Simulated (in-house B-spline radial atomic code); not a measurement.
# Te¹⁷⁺: excited configurations

How much energy does it take to promote electrons of Te¹⁷⁺ to other shells? Each configuration is solved by itself and compared with the reference.

Program: in-house B-spline radial atomic code version 1. Level of theory: Dirac-Hartree-Fock, average of configuration, Fermi nucleus, basis-set limit. These are calculated values, not measurements, unless marked.

## 1. The atom as given

```
element       : tellurium (Z = 52)
charge        : +17
electrons     : 35
configuration : [Ar] 3d10 4s2 4p5
Hamiltonian   : Dirac-Coulomb
nucleus       : Fermi, rms radius 4.742 fm
```

Outer shells as boxes (Hund's rule):

[Ar] 3d10 4s2 4p5
```
[Ar] core
3d [↑↓][↑↓][↑↓][↑↓][↑↓]
4s [↑↓]
4p [↑↓][↑↓][↑ ]
```

The boxes draw the filling by Hund's rule, which heavy ions in jj coupling don't follow; these runs average over all states of the configuration.

The run's settings:

```ini
Z = 52
electrons = 35.0
configuration = [Ar] 3d10 4s2 4p5
hamiltonian = dirac
method = hf
spin_polarised = False
nucleus = fermi
rms_radius = 4.7423
mass_number = 130
atomic_mass = 129.906222745
speed_of_light = 137.035999084
```

This reference run was done before. Its total energy is -6682.840449 hartree, and its levels are (the highest eight at most):

| orbital | occupation | energy (eV) | <r> (bohr) |
| --- | --- | --- | --- |
| 3s1/2 | 2 | -1456.95 | 0.3178 |
| 3p1/2 | 2 | -1320.99 | 0.3087 |
| 3p3/2 | 4 | -1267.23 | 0.3194 |
| 3d3/2 | 4 | -1031.07 | 0.2903 |
| 3d5/2 | 6 | -1019.92 | 0.2937 |
| 4s1/2 | 2 | -559.04 | 0.7025 |
| 4p1/2 | 1.66667 | -505.36 | 0.7177 |
| 4p3/2 | 3.33333 | -492.39 | 0.7355 |

## 2. [Ar] 3d9 4s2 4p5 8s1

Settings: those of step 1 with these lines changed.

```diff
@@ -2,3 +2,3 @@
 electrons = 35.0
-configuration = [Ar] 3d10 4s2 4p5
+configuration = [Ar] 3d9 4s2 4p5 8s1
 hamiltonian = dirac
```

The program writes no log. Results of the run, from its result record (rounded, main fields):

```text
status: converged
iterations: 9
energy [hartree]: {"total": -6648.84406888, "kinetic": 7041.14466592, "nuclear": -15531.0343947, "coulomb": 1994.26220347, "exact_exchange": -153.216543548}
breit [hartree]: {"gaunt": 5.595036, "retardation": -0.5720036, "frequency_dependence": -0.05327005}
qed [hartree]: {"self_energy": 3.84589, "uehling": -0.5168176, "wichmann_kroll": 0.01144596}
recoil [hartree]: 0.01928223
total_with_corrections [hartree]: -6640.51450569
orbitals [hartree, bohr; first row names the columns]:
  - ["name", "occ", "eps", "<r>"]
  - ["1s1/2", 2.0, -1194.8333, 0.027807]
  - ["2s1/2", 2.0, -202.69805, 0.1191]
  - ["2p1/2", 2.0, -190.63258, 0.10076]
  - ["2p3/2", 4.0, -180.48856, 0.10627]
  - ["3s1/2", 2.0, -55.603302, 0.31564]
  - ["3p1/2", 2.0, -50.609005, 0.30625]
  - ["3p3/2", 4.0, -48.598572, 0.31674]
  - ["3d3/2", 3.6, -40.133776, 0.28648]
  - ["3d5/2", 5.4, -39.714516, 0.28978]
  - ["4s1/2", 2.0, -21.715712, 0.68913]
  - ["4p1/2", 1.6667, -19.719859, 0.70191]
  - ["4p3/2", 3.3333, -19.216346, 0.71901]
  - ["8s1/2", 1.0, -3.4049958, 3.9773]
sum_r [bohr^k]: {"-1": 298.6775, "1": 14.94934, "2": 23.43709}
energy_minus_base [hartree]: 33.9963803
energy_minus_base_with_corrections [hartree]: 33.9827237
```

Run time: 0.73 s. Hardware: 1 thread, shared host.

energy_minus_base is the energy less that of the reference run.

## 3. Configuration [Ar] 3d9 4s2 4p5 8p1

Settings: those of step 2 with these lines changed.

```diff
@@ -2,3 +2,3 @@
 electrons = 35.0
-configuration = [Ar] 3d9 4s2 4p5 8s1
+configuration = [Ar] 3d9 4s2 4p5 8p1
 hamiltonian = dirac
```

From the record:

```text
status: converged
iterations: 9
energy [hartree]: {"total": -6648.68131304, "kinetic": 7040.92389818, "nuclear": -15530.3816518, "coulomb": 1993.98947738, "exact_exchange": -153.213036757}
breit [hartree]: {"gaunt": 5.595336, "retardation": -0.572105, "frequency_dependence": -0.05329686}
qed [hartree]: {"self_energy": 3.845247, "uehling": -0.5167329, "wichmann_kroll": 0.01144412}
recoil [hartree]: 0.01927949
total_with_corrections [hartree]: -6640.35214172
orbitals [hartree, bohr; first row names the columns]:
  - ["name", "occ", "eps", "<r>"]
  - ["1s1/2", 2.0, -1194.8395, 0.027807]
  - ["2s1/2", 2.0, -202.70439, 0.1191]
  - ["2p1/2", 2.0, -190.64001, 0.10076]
  - ["2p3/2", 4.0, -180.49606, 0.10627]
  - ["3s1/2", 2.0, -55.610256, 0.31565]
  - ["3p1/2", 2.0, -50.617584, 0.30624]
  - ["3p3/2", 4.0, -48.607177, 0.31673]
  - ["3d3/2", 3.6, -40.142129, 0.28648]
  - ["3d5/2", 5.4, -39.722878, 0.28979]
  - ["4s1/2", 2.0, -21.722803, 0.68921]
  - ["4p1/2", 1.6667, -19.728757, 0.70188]
  - ["4p3/2", 3.3333, -19.225245, 0.71897]
  - ["8p1/2", 0.33333, -3.2638706, 4.0965]
  - ["8p3/2", 0.66667, -3.231423, 4.1381]
sum_r [bohr^k]: {"-1": 298.6649, "1": 15.09632, "2": 24.7955}
energy_minus_base [hartree]: 34.1591361
energy_minus_base_with_corrections [hartree]: 34.1450877
```

Wall time 0.78 s (1 thread, shared host).

## 4. Run with [Ar] 3d10 4s2 4p4 7p1

Settings: those of step 3 with these lines changed.

```diff
@@ -2,3 +2,3 @@
 electrons = 35.0
-configuration = [Ar] 3d9 4s2 4p5 8p1
+configuration = [Ar] 3d10 4s2 4p4 7p1
 hamiltonian = dirac
```

From the record:

```text
status: converged
iterations: 9
energy [hartree]: {"total": -6668.99027922, "kinetic": 7060.21757244, "nuclear": -15608.5728123, "coulomb": 2035.65992576, "exact_exchange": -156.294965169}
breit [hartree]: {"gaunt": 5.601359, "retardation": -0.5721065, "frequency_dependence": -0.05286651}
qed [hartree]: {"self_energy": 3.842274, "uehling": -0.516463, "wichmann_kroll": 0.01143801}
recoil [hartree]: 0.0192549
total_with_corrections [hartree]: -6660.65738978
orbitals [hartree, bohr; first row names the columns]:
  - ["name", "occ", "eps", "<r>"]
  - ["1s1/2", 2.0, -1193.2614, 0.027805]
  - ["2s1/2", 2.0, -201.05112, 0.11915]
  - ["2p1/2", 2.0, -188.98415, 0.10082]
  - ["2p3/2", 4.0, -178.84266, 0.10633]
  - ["3s1/2", 2.0, -54.531827, 0.31749]
  - ["3p1/2", 2.0, -49.532228, 0.3084]
  - ["3p3/2", 4.0, -47.552284, 0.31906]
  - ["3d3/2", 4.0, -38.897276, 0.28971]
  - ["3d5/2", 6.0, -38.486256, 0.29311]
  - ["4s1/2", 2.0, -21.218255, 0.69703]
  - ["4p1/2", 1.3333, -19.323656, 0.71065]
  - ["4p3/2", 2.6667, -18.837599, 0.72792]
  - ["7p1/2", 0.33333, -4.4165612, 3.0191]
  - ["7p3/2", 0.66667, -4.3655083, 3.055]
sum_r [bohr^k]: {"-1": 300.1686, "1": 13.69213, "2": 15.80599}
energy_minus_base [hartree]: 13.8501699
energy_minus_base_with_corrections [hartree]: 13.8398396
```

Wall time 0.74 s (1 thread, shared host).

## 5. Configuration [Ne] 3s2 3p5 3d10 4s2 4p5 7d1

Settings: those of step 4 with these lines changed.

```diff
@@ -2,3 +2,3 @@
 electrons = 35.0
-configuration = [Ar] 3d10 4s2 4p4 7p1
+configuration = [Ne] 3s2 3p5 3d10 4s2 4p5 7d1
 hamiltonian = dirac
```

From the record:

```text
status: converged
iterations: 14
energy [hartree]: {"total": -6639.90298661, "kinetic": 7029.84387071, "nuclear": -15516.7190902, "coulomb": 1999.41661388, "exact_exchange": -152.444380943}
breit [hartree]: {"gaunt": 5.553072, "retardation": -0.565455, "frequency_dependence": -0.05200409}
qed [hartree]: {"self_energy": 3.842506, "uehling": -0.51669, "wichmann_kroll": 0.01144264}
recoil [hartree]: 0.01922674
total_with_corrections [hartree]: -6631.61088834
orbitals [hartree, bohr; first row names the columns]:
  - ["name", "occ", "eps", "<r>"]
  - ["1s1/2", 2.0, -1194.9712, 0.027803]
  - ["2s1/2", 2.0, -202.45324, 0.11908]
  - ["2p1/2", 2.0, -190.4151, 0.10088]
  - ["2p3/2", 4.0, -180.26022, 0.1064]
  - ["3s1/2", 2.0, -55.268744, 0.31609]
  - ["3p1/2", 1.6667, -47.921341, 0.29143]
  - ["3p3/2", 3.3333, -45.968945, 0.30128]
  - ["3d3/2", 4.0, -39.851547, 0.28709]
  - ["3d5/2", 6.0, -39.435799, 0.29039]
  - ["4s1/2", 2.0, -21.620158, 0.68993]
  - ["4p1/2", 1.6667, -22.228099, 0.71734]
  - ["4p3/2", 3.3333, -21.677897, 0.73505]
  - ["7d3/2", 0.4, -4.0134049, 3.2144]
  - ["7d5/2", 0.6, -4.0024025, 3.2236]
sum_r [bohr^k]: {"-1": 298.4022, "1": 14.17954, "2": 17.45838}
energy_minus_base [hartree]: 42.9374625
energy_minus_base_with_corrections [hartree]: 42.8863411
```

Run time: 1.2 s. Hardware: 1 thread, shared host.

Radial density 4πr²n(r) and radial functions P(r) = rR(r):

| r (bohr) | 4πr²n | 3p3/2 | 4p3/2 | 7d5/2 |
| --- | --- | --- | --- | --- |
| 0.00276 | 9.985 | 0.0143 | 0.0024 | 0.0000 |
| 0.00427 | 19.14 | 0.0323 | 0.0054 | 0.0001 |
| 0.00662 | 33.76 | 0.0718 | 0.0120 | 0.0002 |
| 0.0103 | 52.35 | 0.1554 | 0.0260 | 0.0008 |
| 0.0159 | 66.44 | 0.3145 | 0.0524 | 0.0027 |
| 0.0246 | 66.04 | 0.5877 | 0.0972 | 0.0086 |
| 0.0381 | 58.66 | 0.9598 | 0.1558 | 0.0253 |
| 0.0590 | 71.80 | 1.2355 | 0.1898 | 0.0663 |
| 0.0915 | 85.40 | 0.9418 | 0.1098 | 0.1455 |
| 0.142 | 62.32 | -0.3169 | -0.1349 | 0.2382 |
| 0.220 | 66.48 | -1.8114 | -0.2768 | 0.2172 |
| 0.340 | 49.64 | -1.8388 | 0.2511 | -0.0630 |
| 0.527 | 17.92 | -0.4613 | 1.2439 | -0.3420 |
| 0.816 | 11.13 | 0.2593 | 1.2413 | 0.0804 |
| 1.26 | 1.005 | 0.1095 | 0.3688 | 0.3397 |
| 1.96 | 0.2741 | 0.0063 | 0.0205 | -0.5207 |
| 3.03 | 0.3010 | 0.0000 | 0.0001 | 0.5451 |
| 4.70 | 0.1252 | 0.0000 | 0.0000 | 0.3556 |
| 7.28 | 4.829e-05 | 0.0000 | 0.0000 | 0.0070 |
| 11.3 | 2.411e-12 | 0.0000 | 0.0000 | 0.0000 |

Clear maxima of the radial density (full grid of the record): 0.020, 0.091, 0.27, 2.0, 3.8 bohr.

X-ray form factor of the spherical density:

| sinθ/λ (1/Å) | f (electrons) |
| --- | --- |
| 0 | 35.000 |
| 0.1 | 33.960 |
| 0.2 | 32.351 |
| 0.3 | 30.622 |
| 0.4 | 28.362 |
| 0.6 | 23.782 |
| 0.8 | 19.824 |
| 1 | 16.823 |
| 1.4 | 12.383 |
| 1.8 | 9.108 |
| 2.5 | 5.993 |
| 4 | 3.772 |
| 6 | 1.979 |

## 6. Configuration [Ar] 3d9 4s2 4p5 4f1

Settings: those of step 5 with these lines changed.

```diff
@@ -2,3 +2,3 @@
 electrons = 35.0
-configuration = [Ne] 3s2 3p5 3d10 4s2 4p5 7d1
+configuration = [Ar] 3d9 4s2 4p5 4f1
 hamiltonian = dirac
```

From the record:

```text
status: converged
iterations: 9
energy [hartree]: {"total": -6657.39356776, "kinetic": 7049.43023311, "nuclear": -15581.1921878, "coulomb": 2027.93298467, "exact_exchange": -153.564597707}
breit [hartree]: {"gaunt": 5.592701, "retardation": -0.5718639, "frequency_dependence": -0.05323423}
qed [hartree]: {"self_energy": 3.844622, "uehling": -0.5166738, "wichmann_kroll": 0.0114428}
recoil [hartree]: 0.01928566
total_with_corrections [hartree]: -6649.06728805
orbitals [hartree, bohr; first row names the columns]:
  - ["name", "occ", "eps", "<r>"]
  - ["1s1/2", 2.0, -1193.8501, 0.027807]
  - ["2s1/2", 2.0, -201.67802, 0.11909]
  - ["2p1/2", 2.0, -189.61988, 0.10075]
  - ["2p3/2", 4.0, -179.47389, 0.10626]
  - ["3s1/2", 2.0, -54.569262, 0.31583]
  - ["3p1/2", 2.0, -49.578364, 0.30645]
  - ["3p3/2", 4.0, -47.570188, 0.31699]
  - ["3d3/2", 3.6, -39.108327, 0.2868]
  - ["3d5/2", 5.4, -38.689395, 0.29012]
  - ["4s1/2", 2.0, -20.872683, 0.69458]
  - ["4p1/2", 1.6667, -18.893079, 0.70842]
  - ["4p3/2", 3.3333, -18.401016, 0.72599]
  - ["4f5/2", 0.42857, -11.981185, 0.76869]
  - ["4f7/2", 0.57143, -11.969278, 0.77027]
sum_r [bohr^k]: {"-1": 299.6421, "1": 11.79141, "2": 6.590537}
energy_minus_base [hartree]: 25.4468814
energy_minus_base_with_corrections [hartree]: 25.4299413
```

Run time: 0.6 s. Hardware: 1 thread, shared host.

## 7. The excitation energies

| net move | configuration | energy above the reference (eV) | with Breit, QED, recoil (eV) | largest <r> (bohr) |
| --- | --- | --- | --- | --- |
| 4p → 7p | [Ar] 3d10 4s2 4p4 7p1 | 376.88 | 376.60 | 3.05 |
| 3d → 4f | [Ar] 3d9 4s2 4p5 4f1 | 692.44 | 691.98 | 0.770 |
| 3d → 8s | [Ar] 3d9 4s2 4p5 8s1 | 925.09 | 924.72 | 3.98 |
| 3d → 8p | [Ar] 3d9 4s2 4p5 8p1 | 929.52 | 929.14 | 4.14 |
| 3p → 7d | [Ne] 3s2 3p5 3d10 4s2 4p5 7d1 | 1168.39 | 1167.00 | 3.22 |

Quantum defects of the promoted electron, δ = n − ζ/√(−2ε) with ζ = 18 and ε its orbital energy in hartree:

| promotion | δ |
| --- | --- |
| 4p → 7p | 0.920 |
| 3d → 8s | 1.102 |
| 3d → 8p | 0.931 |
| 3p → 7d | 0.641 |

The lowest of them is 4p → 7p at 376.88 eV and the highest 3p → 7d at 1168.39 eV. Koopmans' estimate of the ionisation threshold is 492.39 eV; 4 configurations exceed it by over 2 % and could autoionise. Two partly filled shells share a symmetry and can mix in the average, which may lower the energy, for: 4p → 7p; 3d → 8p; 3p → 7d. These are averages over configurations, without correlation, not spectroscopic levels.
